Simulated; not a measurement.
# ZnPd: the cost of one run

Method: DFT PBE, scalar-relativistic, plane waves, PAW.

1 further run of the same task is left out (it didn't finish).

### 1 The system as given

The structure is orthorhombic, space group Cmmm (No. 65). Conventional cell: a = 3.102 Å, b = 4.599 Å, c = 4.429 Å, α = 90.00°, β = 90.00°, γ = 90.00°. Around Zn (site symmetry mmm) lie 8 Ag at 2.70 to 3.19 Å and 6 Zn at 2.77 to 3.10 Å. Ag (site symmetry mmm) has 8 Zn at 2.70 to 3.19 Å and 6 Ag at 2.77 to 3.10 Å as nearest neighbours.

Coordinates:

```
CELL_PARAMETERS angstrom
1.55083 -2.29968 0.00000
1.55083 2.29968 0.00000
0.00000 0.00000 4.42916
ATOMIC_POSITIONS crystal
Zn 0.50000 0.50000 0.50000
Ag 0.00000 0.00000 0.00000
```

The structure comes from the Materials Project (structure only).

### 2 Substitution of an element, cell strained: Ag → Pd, first probe

Against the listed cell: Pd takes all sites of Ag, and lengths are scaled by 0.987 as a first guess of the size; strain xx, yy, zz, yz, xz, xy = +4.4, -1.9, +9.8, +0.0, +0.0, +0.0 %.

File input.yaml:

```yaml
crystal:
  lattice:
    - [1.5970857038, -2.2253884027, 0.0]
    - [1.5970857038, 2.2253884027, 0.0]
    - [0.0, 0.0, 4.79742951]
  atoms:
    - { symbol: Zn, position: [0.5, 0.5, 0.5] }
    - { symbol: Pd, position: [0.0, 0.0, 0.0] }
basis:
  ecutwfc: 420
kpoints:
  mp_grid: { grid: [8, 8, 4] }
hamiltonian:
  xc: pbe
scf:
  occupations: { method: gaussian, width: 0.1 }
output:
  forces: true
  stress: true
  eigenvalues: true
```

On the command line:

```sh
$ dft run input.yaml --threads 1 --pin off --max-ram 1331MiB --backend cpu --events-out ev --progress --plain --runs-dir out
```

**Question.** How long does this run take on 1 thread of Arm Neoverse N1, shared host, and how much memory does it need?

About 3.9 s, with a peak of 0.34 GiB.
